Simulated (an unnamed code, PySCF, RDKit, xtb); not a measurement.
# CHAgO: from the formula to a structure

Only the formula CHAgO is given. Aim: find the structure of lowest free energy at 298.15 K, then its properties.

The funnel: GFN2-xTB relaxations, single points with a density functional, relaxations at r2SCAN-D4/def2-TZVP, harmonic vibrations, and a last energy at a higher level. All values are calculated.

6 further runs of the same task are left out: 6 set aside as unsound or not needed.

### 1 Possible bonding patterns

All bonding patterns within simple valence rules are listed by program: one Lewis structure each, at most two rings and one unusual centre or charged pair. O–O, O–halogen and N–halogen bonds and N–N–N chains are not drawn. That gives 6 candidates.

```tsv
label	SMILES	spin
c425	[CH][O][Ag]	singlet
c435	[CH][O][Ag]	triplet
c462	O[C][Ag]	triplet
c573	O=[CH][Ag]	singlet
c653	O[C][Ag]	singlet
c906	[CH+]1[O][Ag-]1	singlet
```

Candidates are built by distance geometry, with a force field where one applies, in up to four conformers (letters a to d). 6 starts with atoms placed at random are added, to find patterns that the rules miss.

### 2 Search with GFN2-xTB

All 14 starts are relaxed the same way. One of them, c435a (enumerated, embedded by distance geometry and UFF), in full:

Input file start.xyz:

```xyz
4
c435a
C     -1.576437     0.224371    -0.419792
Ag    -1.275599     1.924760     1.840370
O     -1.609070     1.602595    -0.225922
H     -2.378205    -0.211435     0.220308
```

Started as:

```
$ xtb start.xyz --gfn 2 --opt --uhf 2
```

The program printed, cut to the lines that bear on the results:

```text
* xtb version 6.7.1
[...]
          :  # basis functions                  19          :
[...]
          :  # electrons                        22          :
[...]
          :  Hamiltonian                  GFN2-xTB          :
[...]
          :  net charge                          0          :
          :  unpaired electrons                  2          :
[...]
   *** convergence criteria satisfied after 23 iterations ***
[...]
   *** GEOMETRY OPTIMIZATION CONVERGED AFTER 14 ITERATIONS ***
[...]
   *** convergence criteria satisfied after 3 iterations ***
[...]
         ::                     SUMMARY                     ::
         :::::::::::::::::::::::::::::::::::::::::::::::::::::
         :: total energy             -10.439952419661 Eh    ::
         :: gradient norm              0.000107460424 Eh/a0 ::
         :: HOMO-LUMO gap              1.293929990810 eV    ::
         ::.................................................::
         :: SCC energy               -10.491072400265 Eh    ::
         :: -> isotropic ES            0.010392916523 Eh    ::
         :: -> anisotropic ES          0.001284871307 Eh    ::
         :: -> anisotropic XC          0.001903069228 Eh    ::
         :: -> dispersion             -0.001716157568 Eh    ::
         :: repulsion energy           0.051119980604 Eh    ::
         :: add. restraining           0.000000000000 Eh    ::
         :: total charge               0.000000000000 e     ::
         :::::::::::::::::::::::::::::::::::::::::::::::::::::
[...]
        12        1.0000           -0.2921321              -7.9493 (HOMO)
        13                         -0.2445810              -6.6554 (LUMO)
[...]
     #   Z          covCN         q      C6AA      α(0)
     1   6          1.781     0.042    30.154     8.876
     2  47          0.498     0.122   325.219    42.300
     3   8          1.351    -0.223    18.064     5.719
     4   1          0.924     0.060     2.199     2.319
[...]
     #   Z sym  total        # sym  WBO       # sym  WBO       # sym  WBO
 ---------------------------------------------------------------------------
     1   6      3.246 --     3      1.953     4      0.948     2      0.345
     2  47      0.801 --     3      0.446     1      0.345
     3   8      2.430 --     1      1.953     2      0.446
     4   1      0.989 --     1      0.948
 ---------------------------------------------------------------------------
[...]
molecular dipole:
                 x           y           z       tot (Debye)
 q only:        0.052      -0.077       0.392
   full:       -0.144      -0.105       0.407       1.128
molecular quadrupole (traceless):
[...]
          | TOTAL ENERGY              -10.439952419661 Eh   |
          | GRADIENT NORM               0.000107460424 Eh/α |
          | HOMO-LUMO GAP               1.293929990810 eV   |
           -------------------------------------------------
[...]
```

### 3 What the search left

14 of the 14 relaxations converged; 7 ended on a minimum already found. 7 distinct structures remain:

```tsv
label	start	SMILES after	spin	energy (kcal/mol)	note
c300	random	[O][C][AgH] ‡	singlet	0.0	
c573a	drawn and random	O=[CH][Ag]	singlet	30.2	
c425a	drawn	[CH][O][Ag] ‡	singlet	61.8	
c722	random	O[C][Ag]	singlet	71.3	
c795	random and drawn	O[C][Ag]	singlet	74.0	
c435a	drawn	[Ag].[CH][O] ‡	triplet	87.9	loosely bound
c462b	drawn	O[C][Ag]	triplet	94.8
```

‡ marks the bonded skeleton alone, with all bonds drawn single: no Lewis structure was assigned that passes a check against the bond lengths.

GFN2-xTB has no spin polarisation, so it can't rank spin states and is rough for open shells.

### 4 Single points on the low minima

A choice of the minima (the low ones first, few conformers of a pattern, up to a cap) and the lowest that fell apart get a single point at r2SCAN-D4/def2-SVP on the tight-binding geometry, and one at HF/STO-3G for comparison. The lowest singlets are also tried as triplets at the same geometry (label ending in t). The first, c300:

Input file input.yaml:

```yaml
crystal:
  periodic: [false, false, false]
  atoms:
    - {symbol: C, position_ang: [-0.112619, 0.843648, 0.619193]}
    - {symbol: Ag, position_ang: [-0.221463, -0.611811, -0.727384]}
    - {symbol: O, position_ang: [0.029240, 0.906415, 1.744773]}
    - {symbol: H, position_ang: [-0.175637, -2.165383, -0.922872]}
basis:
  gaussian:
    orbitals: def2-SVP
hamiltonian:
  xc: {name: r2SCAN}
  dispersion: d4
scf:
  lower_state_search: "off"
```

Started as:

```
$ dft run input.yaml --threads 2 --pin off --max-ram 4350MiB --events-out events.jsonl --progress --plain --runs-dir runs
```

The program printed, cut to the lines that bear on the results:

```text
Warning: RAYON_NUM_THREADS=2 ignored (pool sized by the plan → 2); use --threads N
Functional definition: r2SCAN
  name "r2SCAN"
[...]
641 factors; their error is unknown
[...]
mean field -7095.59800902 eV, -260.7584172626 hartree, gradient 2.9e-6 eV, S^2 0.000000; 0 other end points of the search recorded, 0 dependent functions left out
reference -7095.59802531 eV, -260.7584178611 hartree; 17, 17 occupied and 47, 47 virtual orbitals, 641 factors
Total energy: -7095.61297506 eV, -260.7589672542 hartree
Checks for a lower state left out: stability, starts, cluster_reference, orbital_swaps, neighbouring_geometries, increment
```

It took 0.78 s on 2 threads of Arm Neoverse V2, shared host.

Relative energies in kcal/mol, each column from its lowest structure that stays in one piece:

```tsv
label	SMILES	spin	GFN2-xTB	HF/STO-3G	r2SCAN-D4/def2-SVP
c300	[O][C][AgH] ‡	singlet	0.0	0.0	0.0
c573a	O=[CH][Ag]	singlet	30.2	45.9	7.4
c573at	O=[CH][Ag]	triplet	–	–	47.7
c425a	[CH][O][Ag] ‡	singlet	61.8	108.3	48.2
c425at	[CH][O][Ag] ‡	triplet	–	–	51.6
c722	O[C][Ag]	singlet	71.3	87.2	60.4
c300t	[O][C][AgH] ‡	triplet	–	–	88.7
```

‡ marks the bonded skeleton alone, with all bonds drawn single: no Lewis structure was assigned that passes a check against the bond lengths.

### 5 Refinement at r2SCAN-D4/def2-TZVP

3 candidates are relaxed at r2SCAN-D4/def2-TZVP (chosen among the lowest in one piece, with other spins of them). The first, c300:

input.yaml, as its differences from that of step 4:

```diff
@@ -8,8 +8,6 @@
 basis:
-  gaussian:
-    orbitals: def2-SVP
-hamiltonian:
-  xc: {name: r2SCAN}
-  dispersion: d4
-scf:
-  lower_state_search: "off"
+  gaussian: {orbitals: def2-TZVP}
+total_charge: 0
+hamiltonian: {xc: r2scan, dispersion: d4}
+scf: {lower_state_search: off}
+relax: {f_tol: 0.003}
```

Started as:

```
$ dft run input.yaml --threads 2 --pin off --max-ram 4350MiB --events-out events.jsonl --progress --plain --runs-dir runs
```

The program printed, cut to the lines that bear on the results:

```text
Warning: RAYON_NUM_THREADS=2 ignored (pool sized by the plan → 2); use --threads N
[...]
[... 2 set-up lines as earlier in the session ...]
[...]
728 factors; their error is unknown
[...]
mean field -7100.37630519 eV, -260.9340164077 hartree, gradient 6.1e-6 eV, S^2 0.000000; 0 other end points of the search recorded, 0 dependent functions left out
[...]
reference -7100.37631982 eV, -260.9340169454 hartree; 17, 17 occupied and 91, 91 virtual orbitals, 728 factors
relax step   1: F+E_penalty+E_count = -7100.39125493 eV  Δ(F+E_penalty+E_count) = +0.000e0 eV  max|allowed force component| = 8.727e-1 eV/Å  Δτ_max = 0.0000 Å  (16 SCF iters, accepted)
[...]
relax step   3: F+E_penalty+E_count = -7100.52789973 eV  Δ(F+E_penalty+E_count) = -3.279e-2 eV  max|allowed force component| = 2.744e0 eV/Å  Δτ_max = 0.1955 Å  (27 SCF iters, accepted)
[...]
relax step  10: F+E_penalty+E_count = -7100.65090644 eV  Δ(F+E_penalty+E_count) = -4.429e-6 eV  max|allowed force component| = 6.126e-3 eV/Å  Δτ_max = 0.0022 Å  (23 SCF iters, accepted)
[...]
relax step  11: F+E_penalty+E_count = -7100.65090695 eV  Δ(F+E_penalty+E_count) = -5.137e-7 eV  max|allowed force component| = 6.399e-5 eV/Å  Δτ_max = 0.0004 Å  (13 SCF iters, accepted)
Total energy: -7100.65092148 eV, -260.9441083704 hartree
Atom 0 at    -0.064827     0.607447     0.909830 Å, force     0.000004    -0.000041     0.000020 eV/Å
Atom 1 at    -0.163251    -0.930233    -0.391863 Å, force     0.000003    -0.000022     0.000014 eV/Å
Atom 2 at    -0.009752     1.467129     1.637958 Å, force    -0.000003     0.000064     0.000001 eV/Å
Atom 3 at    -0.242649    -2.171473    -1.442215 Å, force    -0.000004    -0.000001    -0.000035 eV/Å
Dipole moment:     0.035443     0.554058     0.468860 e Å
Checks for a lower state left out: stability, starts, cluster_reference, orbital_swaps, neighbouring_geometries, increment
```

Wall time 14 s (2 threads of Arm Neoverse V2, shared host).

Energy change by step (eV): 0.0000, -0.1039, -0.1366, 0.0093, -0.2171, -0.2471, -0.2587, -0.2594, -0.2596, -0.2597, -0.2597.

After the run. Bond lengths: C1–Ag2 2.017 Å, C1–O3 1.128 Å, Ag2–H4 1.628 Å. Angles: Ag2–C1–O3 180.0°, C1–Ag2–H4 180.0°.

### 6 Ranking at r2SCAN-D4/def2-TZVP

```tsv
label	spin	r2SCAN-D4/def2-SVP (kcal/mol)	r2SCAN-D4/def2-TZVP, relaxed (kcal/mol)	time
c300	singlet	0.0	0.0	14 s
c573a	singlet	7.4	14.0	6.6 s
c573at	triplet	47.7	46.3	54 s
```

c300: Bond lengths: C1–Ag2 2.017 Å, C1–O3 1.128 Å, Ag2–H4 1.628 Å. Angles: Ag2–C1–O3 180.0°, C1–Ag2–H4 180.0°.

c573a: Bond lengths: C1–Ag2 2.074 Å, C1–O3 1.192 Å, C1–H4 1.116 Å. Angles: Ag2–C1–O3 124.4°, Ag2–C1–H4 115.3°, O3–C1–H4 120.3°.

c573at: Bond lengths: C1–Ag2 2.217 Å, C1–O3 1.198 Å, C1–H4 1.131 Å. Angles: Ag2–C1–O3 115.5°, Ag2–C1–H4 95.5°, O3–C1–H4 122.2°.

### 7 Vibrations and thermal terms

The lowest few in one piece go on as finalists. Harmonic vibrations at r2SCAN-D4/def2-TZVP test each finalist and give the zero-point energy and the thermal terms. The first, c300:

Input file input.yaml:

```yaml
crystal:
  periodic: [false, false, false]
  atoms:
    - {symbol: C, position_ang: [0.000000, 0.000000, -1.133534]}
    - {symbol: Ag, position_ang: [0.000000, 0.000000, 0.883531]}
    - {symbol: O, position_ang: [0.000000, 0.000000, -2.261478]}
    - {symbol: H, position_ang: [0.000000, 0.000000, 2.511481]}
basis:
  gaussian:
    orbitals: def2-TZVP
hamiltonian:
  xc: r2scan
  dispersion: d4
scf:
  lower_state_search: "off"
phonons: {}
```

Started as:

```
$ dft run input.yaml --threads 2 --pin off --max-ram 4350MiB --events-out events.jsonl --progress --plain --runs-dir runs
```

The program printed, cut to the lines that bear on the results:

```text
Warning: RAYON_NUM_THREADS=2 ignored (pool sized by the plan → 2); use --threads N
[... 2 set-up lines as earlier in the session ...]
[...]
728 factors; their error is unknown
[...]
mean field -7100.63646651 eV, -260.9435771599 hartree, gradient 6.2e-6 eV, S^2 0.000000; 0 other end points of the search recorded, 0 dependent functions left out
[...]
reference -7100.63648103 eV, -260.9435776937 hartree; 17, 17 occupied and 91, 91 virtual orbitals, 728 factors
[...]
728 factors; their error is unknown
mean field -7100.63645571 eV, -260.9435767631 hartree, gradient 2.4e-6 eV, S^2 0.000000; 0 other end points of the search recorded, 0 dependent functions left out
[...]
reference -7100.63647024 eV, -260.9435772969 hartree; 17, 17 occupied and 91, 91 virtual orbitals, 728 factors
[...]
728 factors; their error is unknown
[...]
728 factors; their error is unknown
mean field -7100.63642205 eV, -260.9435755262 hartree, gradient 2.5e-6 eV, S^2 0.000000; 0 other end points of the search recorded, 0 dependent functions left out
[...]
reference -7100.63643658 eV, -260.9435760601 hartree; 17, 17 occupied and 91, 91 virtual orbitals, 728 factors
Total energy: -7100.65092155 eV, -260.9441083728 hartree
Atom 0 at     0.000000     0.000000    -1.133534 Å, force    -0.000000    -0.000000    -0.000016 eV/Å
Atom 1 at     0.000000     0.000000     0.883531 Å, force     0.000000     0.000000    -0.000004 eV/Å
Atom 2 at     0.000000     0.000000    -2.261478 Å, force     0.000000     0.000000    -0.000006 eV/Å
Atom 3 at     0.000000     0.000000     2.511481 Å, force    -0.000000     0.000000     0.000026 eV/Å
Dipole moment:    -0.000000     0.000000    -0.726681 e Å
Vibrations: 118.34 118.34 325.83 490.69 490.69 1880.62 2195.97 cm⁻¹, zero-point energy 0.348425 eV
Checks for a lower state left out: stability, starts, cluster_reference, orbital_swaps, neighbouring_geometries, increment
```

Wall time 27 s (2 threads of Arm Neoverse V2, shared host).

### 8 Zero-point energy and free-energy terms

At 298.15 K and 1 atm, ideal gas, rigid rotor and harmonic oscillator:

```tsv
label	SMILES	spin	point group	lowest mode (cm⁻¹)	zero-point (kcal/mol)	G − E (kcal/mol)
c300	[O][C][AgH] ‡	singlet	C∞v	118	8.0	-8.4
c573a	O=[CH][Ag]	singlet	Cs	266	10.5	-6.5
c573at	O=[CH][Ag]	triplet	C1	147	9.0	-9.5
```

Chiral structures get −RT ln 2 for their mirror image.

‡ marks the bonded skeleton alone, with all bonds drawn single: no Lewis structure was assigned that passes a check against the bond lengths.

### 9 The final energy

Single points at CCSD(T)/def2-TZVPP on the refined geometries decide the order.

c300, CCSD(T)/def2-TZVPP:

input.yaml, as its differences from that of step 7:

```diff
@@ -9,8 +9,8 @@
   gaussian:
-    orbitals: def2-TZVP
-hamiltonian:
-  xc: r2scan
-  dispersion: d4
-scf:
-  lower_state_search: "off"
-phonons: {}
+    orbitals: def2-TZVPP
+magnetization:
+  spin_polarized: false
+  initial_magnetization: 0
+correlation:
+  method: ccsd_t
+  frozen_orbitals: {Ag: 0, H: 0, O: 1, C: 1}
```

Started as:

```
$ dft run input.yaml --threads 2 --pin off --max-ram 4350MiB --events-out events.jsonl --progress --plain --runs-dir runs
```

The program printed, cut to the lines that bear on the results:

```text
Warning: RAYON_NUM_THREADS=2 ignored (pool sized by the plan → 2); use --threads N
Functional definition: HF
  name "HF"
[...]
881 factors; integrals over basis functions are off by at most 1.1e-3 eV
[...]
mean field -7059.91256310 eV, -259.4470013132 hartree, gradient 3.6e-6 eV, S^2 0.000000; 0 other end points of the search recorded, 0 dependent functions left out
2 core orbitals not correlated: weight in the atoms' cores, before any rotation towards them, 1.000 or more for the frozen orbitals, at most 0.000 for the correlated occupied ones
reference -7059.91256310 eV, -259.4470013132 hartree; 15, 15 occupied and 115, 115 virtual orbitals, 881 factors
second order -29.46384583 eV of doubles, -0.00000000 eV of singles
cycle   1  -27.33382350 eV  change     2.1e0 eV  update   1.6e-1
[...]
cycle  12  -28.38218347 eV  change    2.0e-6 eV  update   5.0e-6
perturbative correction -1.14460751 eV, -0.0420635502 hartree
Total energy: -7089.43935408 eV, -260.5320908679 hartree
```

It took 4.8 s on 2 threads of Arm Neoverse V2, shared host; peak memory 0.56 GiB.

### 10 c573a at CCSD(T)/def2-TZVPP

Input file input.yaml:

```yaml
crystal:
  periodic: [false, false, false]
  atoms:
    - {symbol: C, position_ang: [-1.863521, 0.739369, 0.328631]}
    - {symbol: Ag, position_ang: [-0.266268, 2.019822, 0.663782]}
    - {symbol: O, position_ang: [-1.765022, -0.442128, 0.209852]}
    - {symbol: H, position_ang: [-2.863651, 1.230747, 0.261861]}
basis:
  gaussian: {orbitals: def2-TZVPP}
correlation: {method: ccsd_t, frozen_orbitals: {Ag: 0, H: 0, O: 1, C: 1}}
```

Started as:

```
$ dft run input.yaml --threads 2 --pin off --max-ram 4350MiB --events-out events.jsonl --progress --plain --runs-dir runs
```

The program printed, cut to the lines that bear on the results:

```text
Warning: RAYON_NUM_THREADS=2 ignored (pool sized by the plan → 2); use --threads N
[... 2 set-up lines as earlier in the session ...]
[...]
876 factors; integrals over basis functions are off by at most 1.3e-3 eV
[...]
mean field -7059.10023527 eV, -259.4171488163 hartree, gradient 2.4e-6 eV, S^2 0.000000; 1 other end points of the search recorded, 0 dependent functions left out
2 core orbitals not correlated: weight in the atoms' cores, before any rotation towards them, 1.000 or more for the frozen orbitals, at most 0.000 for the correlated occupied ones
reference -7059.10023527 eV, -259.4171488163 hartree; 15, 15 occupied and 115, 115 virtual orbitals, 876 factors
second order -29.21443431 eV of doubles, -0.00000000 eV of singles
cycle   1  -27.35309088 eV  change     1.9e0 eV  update   1.7e-1
[...]
cycle  14  -28.35694859 eV  change    4.4e-6 eV  update   9.0e-6
perturbative correction -1.13902643 eV, -0.0418584494 hartree
Total energy: -7088.59621030 eV, -260.5011059053 hartree
```

Run time: 23 s. Hardware: 2 threads of Arm Neoverse V2, shared host; peak memory 0.86 GiB.

### 11 Putting it together

Energies in kcal/mol from c300; G adds the thermal terms to the CCSD(T)/def2-TZVPP energy. The columns left of the relaxed level are at the tight-binding geometries.

```tsv
label	SMILES	spin	r2SCAN-D4/def2-SVP	r2SCAN-D4/def2-TZVP	HF/def2-TZVPP	MP2/def2-TZVPP	CCSD(T)/def2-TZVPP	G	share at equilibrium	T1
c300	[O][C][AgH] ‡	singlet	0.0	0.0	0.0	0.0	0.0	0.0	100.0 %	0.018
c573a	O=[CH][Ag]	singlet	7.4	14.0	18.7	24.5	19.4	21.3	< 0.1 %	0.034
c573at	O=[CH][Ag]	triplet	47.7	46.3	39.2	61.0	56.4	55.3	< 0.1 %	0.021
```

‡ marks the bonded skeleton alone, with all bonds drawn single: no Lewis structure was assigned that passes a check against the bond lengths.

Lowest found: c300, `[O][C][AgH]` ‡, a singlet of point group C∞v. Bond lengths: C1–Ag2 2.017 Å, C1–O3 1.128 Å, Ag2–H4 1.628 Å. Angles: Ag2–C1–O3 180.0°, C1–Ag2–H4 180.0°.

```xyz
4

C     0.0000    0.0000   -1.1335
Ag    0.0000    0.0000    0.8835
O     0.0000    0.0000   -2.2615
H     0.0000    0.0000    2.5115
```

‡ marks the bonded skeleton alone, with all bonds drawn single: no Lewis structure was assigned that passes a check against the bond lengths.

### 12 Density, orbitals and dipole (PBE0/def2-TZVPD)

Input file input.yaml:

```yaml
crystal:
  periodic: [false, false, false]
  atoms:
    - {symbol: C, position_ang: [0.000000, 0.000000, -1.133534]}
    - {symbol: Ag, position_ang: [0.000000, 0.000000, 0.883531]}
    - {symbol: O, position_ang: [0.000000, 0.000000, -2.261478]}
    - {symbol: H, position_ang: [0.000000, 0.000000, 2.511481]}
basis:
  gaussian: {orbitals: def2-TZVPD}
magnetization: {spin_polarized: false, initial_magnetization: 0}
hamiltonian: {xc: pbe0}
output: {forces: true, orbitals: {seedname: orbitals}}
```

Started as:

```
$ dft run input.yaml --threads 2 --pin off --max-ram 4350MiB --events-out events.jsonl --progress --plain --runs-dir runs
```

The program printed, cut to the lines that bear on the results:

```text
Warning: RAYON_NUM_THREADS=2 ignored (pool sized by the plan → 2); use --threads N
Functional definition: PBE0
  name "PBE0"
[...]
795 factors; their error is unknown
[...]
mean field -7097.06723225 eV, -260.8124102201 hartree, gradient 1.1e-5 eV, S^2 0.000000; 0 other end points of the search recorded, 0 dependent functions left out
[...]
reference -7097.06726817 eV, -260.8124115403 hartree; 17, 17 occupied and 109, 109 virtual orbitals, 795 factors
Total energy: -7097.06726817 eV, -260.8124115403 hartree
Atom 0 at     0.000000     0.000000    -1.133534 Å, force    -0.000000     0.000000    -1.090580 eV/Å
Atom 1 at     0.000000     0.000000     0.883531 Å, force     0.000000    -0.000000     0.141945 eV/Å
Atom 2 at     0.000000     0.000000    -2.261478 Å, force     0.000000    -0.000000     0.792747 eV/Å
Atom 3 at     0.000000     0.000000     2.511481 Å, force    -0.000000     0.000000     0.155887 eV/Å
Dipole moment:    -0.000000     0.000000    -0.786765 e Å
```

Run time: 1.6 s. Hardware: 2 threads of Arm Neoverse V2, shared host.

(Continued in part 2 of 2.)
